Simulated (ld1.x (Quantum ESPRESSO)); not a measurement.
# A TM potential for bismuth, from input to tests

Task: generate the file, and judge it by its errors in other configurations, its logarithmic derivatives, its ghosts and its cutoff.

Program: ld1.x (Quantum ESPRESSO) 7.5. Reference atom: LDA (PW92), scalar-relativistic, spherical and spin-unpolarised. All values are calculated.

## 1. Starting point

The settings as typed:

| Item | Value |
| --- | --- |
| element | bismuth (Bi, Z = 83) |
| type | norm-conserving Troullier–Martins (Kleinman–Bylander form) |
| frozen core | [Xe] 4f14 |
| valence charge | 15 |
| reference configuration | 5d10 6s2 6p3 |
| partial waves | 6s (bound): rc 2.00 bohr; 6p (bound): rc 2.20 bohr; 5d (bound): rc 1.10 bohr |
| local potential | the d channel |
| core correction | not asked for |

The outer shells as boxes (Hund's rule for the drawing; the calculation is spin-unpolarised):

```
[Xe] core
4f [↑↓][↑↓][↑↓][↑↓][↑↓][↑↓][↑↓]
5d [↑↓][↑↓][↑↓][↑↓][↑↓]
6s [↑↓]
6p [↑ ][↑ ][↑ ]
```

An earlier all-electron run gives the scale for the radii.

All-electron outer shells of the reference configuration (LDA (PW92), scalar-relativistic, ld1.x):

```csv
shell,level (eV),outermost node (bohr),outermost maximum (bohr)
4f,-152.95,–,0.34
5p,-95.96,0.48,0.86
5d,-27.19,0.51,1.03
6s,-14.76,0.98,1.86
6p,-4.77,1.14,2.44
```

## 2. Generation

The input, Bi.in:

```
 &input
   title='Bi', zed=83., rel=1, dft='PW', iswitch=3,
   config='[Xe] 4f14 5d10 6s2 6p3',
   nld=3, rlderiv=2.40, eminld=-4.0, emaxld=5.0, deld=0.02
 /
 &inputp
   pseudotype=2, tm=.true., lloc=2,
   nlcc=.false.,
   file_pseudopw='Bi.UPF', file_wfcaegen='ae.wfc', file_wfcncgen='nc.wfc', file_beta='beta', file_chi='chi'
 /
3
6S  1  0   2.00   0.00  2.00  2.00  0.0
6P  2  1   3.00   0.00  2.20  2.20  0.0
5D  3  2  10.00   0.00  1.10  1.10  0.0
 &test
   configts(1)='5d10 6s2 6p3'
 /
```

The run is started by

```console
ld1.x < Bi.in > Bi.out
```

What the program wrote to Bi.out (without the banner and most projector matrices):

```text
     Program LD1 v.7.5
     --------------------------- All-electron run ----------------------------

     Bi
     scalar relativistic calculation

     atomic number is 83.00
     dft =PW   lsd =0 sic =0 latt =0  beta=0.20 tr2=1.0E-14
     Exchange-correlation= PW
                           (   1   4   0   0   0   0   0)
     mesh =1283 r(mesh) = 100.09897 a.u. xmin = -7.00 dx = 0.01250
     1 Ry =  13.60569312 eV, c = 137.03599908

     n l     nl                  e(Ry)          e(Ha)          e(eV)
     1 0     1S 1( 2.00)     -6660.3034     -3330.1517    -90618.0436
     2 0     2S 1( 2.00)     -1196.7629      -598.3814    -16282.7882
     2 1     2P 1( 6.00)     -1023.9119      -511.9559    -13931.0308
     3 0     3S 1( 2.00)      -288.8577      -144.4288     -3930.1086
     3 1     3P 1( 6.00)      -239.4942      -119.7471     -3258.4842
     4 0     4S 1( 2.00)       -66.2431       -33.1215      -901.2833
     4 1     4P 1( 6.00)       -50.0690       -25.0345      -681.2237
     3 2     3D 1(10.00)      -189.8965       -94.9483     -2583.6737
     5 0     5S 1( 2.00)       -11.6149        -5.8074      -158.0282
     5 1     5P 1( 6.00)        -7.0529        -3.5265       -95.9602
     4 2     4D 1(10.00)       -31.5967       -15.7984      -429.8955
     4 3     4F 1(14.00)       -11.2413        -5.6207      -152.9463
     5 2     5D 1(10.00)        -1.9983        -0.9992       -27.1885
     6 0     6S 1( 2.00)        -1.0847        -0.5424       -14.7583
     6 1     6P 1( 3.00)        -0.3505        -0.1752        -4.7686

     final scf error:  6.4E-15 reached in  34 iterations

     Etot =  -43038.617662 Ry,  -21519.308831 Ha, -585570.224342 eV

     Ekin =   48824.710456 Ry,   24412.355228 Ha,  664294.027279 eV
     Encl = -107620.549599 Ry,  -53810.274799 Ha,-1464252.171565 eV
     Eh   =   16523.503185 Ry,    8261.751592 Ha,  224813.713649 eV
     Exc  =    -766.281704 Ry,    -383.140852 Ha,  -10425.793704 eV

     normalization and overlap integrals

     s(1S/1S) =  1.000000  <r> =   0.0158  <r2> =    0.0003  r(max) =   0.0096
     s(2S/2S) =  1.000000  <r> =   0.0665  <r2> =    0.0052  r(max) =   0.0561
     s(2P/2P) =  1.000000  <r> =   0.0606  <r2> =    0.0045  r(max) =   0.0471
     s(3S/3S) =  1.000000  <r> =   0.1717  <r2> =    0.0337  r(max) =   0.1582
     s(3P/3P) =  1.000000  <r> =   0.1738  <r2> =    0.0350  r(max) =   0.1582
     s(4S/4S) =  1.000000  <r> =   0.3773  <r2> =    0.1606  r(max) =   0.3565
     s(4P/4P) =  1.000000  <r> =   0.4029  <r2> =    0.1844  r(max) =   0.3748
     s(3D/3D) =  1.000000  <r> =   0.1575  <r2> =    0.0290  r(max) =   0.1295
     s(5S/5S) =  1.000000  <r> =   0.8299  <r2> =    0.7716  r(max) =   0.7739
     s(5P/5P) =  1.000000  <r> =   0.9475  <r2> =    1.0123  r(max) =   0.8553
     s(4D/4D) =  1.000000  <r> =   0.4227  <r2> =    0.2062  r(max) =   0.3795
     s(4F/4F) =  1.000000  <r> =   0.4411  <r2> =    0.2322  r(max) =   0.3434
     s(5D/5D) =  1.000000  <r> =   1.2359  <r2> =    1.7705  r(max) =   1.0316
     s(6S/6S) =  1.000000  <r> =   2.1659  <r2> =    5.3143  r(max) =   1.8564
     s(6P/6P) =  1.000000  <r> =   3.0421  <r2> =   10.7283  r(max) =   2.4441

     ------------------------ End of All-electron run ------------------------

     --------------------- Generating NC pseudopotential ---------------------

      Generating local pot.: lloc=2, matching radius rcloc =   1.1000

      Wfc   6S  rcut= 1.976  Using Troullier-Martins method

      Wfc   6P  rcut= 2.184  Using Troullier-Martins method

     ------------------- End of pseudopotential generation -------------------

     [... the all-electron block is printed once more ...]


     Computing logarithmic derivative in   2.39870
     Computing logarithmic derivative in   2.39870
     Computing the partial wave expansion
     R is outside the sphere for l=    0 j= 0.00
     R is outside the sphere for l=    1 j= 0.00
       no projector for channel:   2

     ---------------------- Testing the pseudopotential ----------------------

     Bi
     scalar relativistic calculation

     atomic number is 83.00   valence charge is 15.00
     dft =PW   lsd =0 sic =0 latt =0  beta=0.20 tr2=1.0E-14
     mesh =1283 r(mesh) = 100.09897 xmin = -7.00 dx = 0.01250

     n l     nl             e AE (Ry)        e PS (Ry)    De AE-PS (Ry)
     3 2     5D   1(10.00)       -1.99832       -1.99830       -0.00001
     1 0     6S   1( 2.00)       -1.08471       -1.08472        0.00001
     2 1     6P   1( 3.00)       -0.35049       -0.35049       -0.00000

     eps = 3.7E-15  iter = 12

     Etot =  -43038.617662 Ry,  -21519.308831 Ha, -585570.224342 eV
     Etotps =  -141.161787 Ry,     -70.580893 Ha,   -1920.603950 eV

     Ekin =      79.390776 Ry,      39.695388 Ha,    1080.166537 eV
     Encl =    -331.341350 Ry,    -165.670675 Ha,   -4508.128728 eV
     Ehrt =     122.853809 Ry,      61.426905 Ha,    1671.511230 eV
     Ecxc =     -15.746817 Ry,      -7.873409 Ha,    -214.246364 eV
     Epseu=       3.681795 Ry,       1.840898 Ha,      50.093375 eV

     ---------------------- End of pseudopotential test ----------------------
```

Wall time 2.7 s (1 thread of Neoverse-V1, shared host). This counts the later configuration tests of the new file too.

All-electron and pseudo partial waves u(r) = r·R(r), from the program's wave files:

```
r (bohr)    5d AE   5d PS    6p AE   6p PS
   0.110   0.3448  0.0053  -0.1186  0.0018
   0.220  -0.2427  0.0409   0.0641  0.0074
   0.330  -0.5195  0.1279   0.1804  0.0167
   0.440  -0.2720  0.2718   0.0413  0.0300
   0.550   0.1513  0.4589  -0.1450  0.0473
   0.660   0.5332  0.6594  -0.2619  0.0690
   0.770   0.8006  0.8359  -0.2885  0.0952
   0.880   0.9521  0.9575  -0.2438  0.1261
   0.990   1.0117  1.0119  -0.1550  0.1620
   1.100   1.0072  1.0072  -0.0451  0.2028
   1.210   0.9621  0.9621   0.0698  0.2483
   1.320   0.8938  0.8938   0.1797  0.2978
   1.430   0.8143  0.8143   0.2792  0.3500
   1.540   0.7317  0.7317   0.3656  0.4033
   1.650   0.6506  0.6506   0.4381  0.4553
   1.760   0.5741  0.5741   0.4974  0.5036
   1.870   0.5036  0.5036   0.5442  0.5458
   1.980   0.4397  0.4397   0.5800  0.5802
   2.090   0.3825  0.3825   0.6058  0.6058
   2.200   0.3319  0.3319   0.6232  0.6232
   2.310   0.2873  0.2873   0.6333  0.6333
   2.420   0.2482  0.2482   0.6373  0.6373
   2.530   0.2141  0.2141   0.6361  0.6361
   2.640   0.1845  0.1845   0.6306  0.6306
   2.750   0.1588  0.1588   0.6216  0.6216
   2.860   0.1366  0.1366   0.6098  0.6098
```

(Part 1 of 2 ends here.)
